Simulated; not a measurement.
# TlSe: the cost of one run

Method: reference: DFT PBE, plane waves, PAW, scalar-relativistic, no spin polarisation.

1 further run of the same task is left out (set aside as unsound or not needed).

## 1. The system as given

It takes space group F-43m (No. 216, cubic). Conventional cell: a = 6.304 Å, b = 6.304 Å, c = 6.304 Å, α = 90.00°, β = 90.00°, γ = 90.00°. Tl (site symmetry -43m) has 4 Se at 2.73 Å as nearest neighbours. Se (site symmetry -43m) has 4 Tl at 2.73 Å as nearest neighbours.

Structure file:

```
Tl Se
1.0
     0.00000    3.15193    3.15193
     3.15193    0.00000    3.15193
     3.15193    3.15193    0.00000
Tl Se
1 1
Direct
  0.00000 0.00000 0.00000
  0.25000 0.25000 0.25000
```

## 2. Reference

input.yaml

```yaml
crystal:
  lattice:
    - [0.0, 3.151926, 3.151926]
    - [3.151926, 0.0, 3.151926]
    - [3.151926, 3.151926, 0.0]
  atoms:
    - { symbol: Tl, position: [0.0, 0.0, 0.0] }
    - { symbol: Se, position: [0.25, 0.25, 0.25] }
  symmetry: { tolerance: 0.0003 }
kpoints:
  mp_grid: { grid: [5, 5, 5], shift: [0, 0, 0] }
magnetization:
  spin_polarized: false
scf:
  occupations: { method: fermi_dirac, width: 0.0438 }
hamiltonian:
  pseudopotentials: { kind: paw }
  xc: pbe
basis:
  ecutwfc: 420
output:
  forces: true
  stress: true
  eigenvalues: true
  write_density: true
  write_potential: true
  elf: true
  volumetric_format: npy
```

Launch:

```console
$ dft run input.yaml --threads 1 --pin off --max-ram 2560MiB --backend cpu --events-out ev --progress --plain --runs-dir out
```

**Question.** How long does this run take on 1 thread of Arm Neoverse V1, shared host, and how much memory does it need?

About 2.3 s, with a peak of 0.3 GiB.
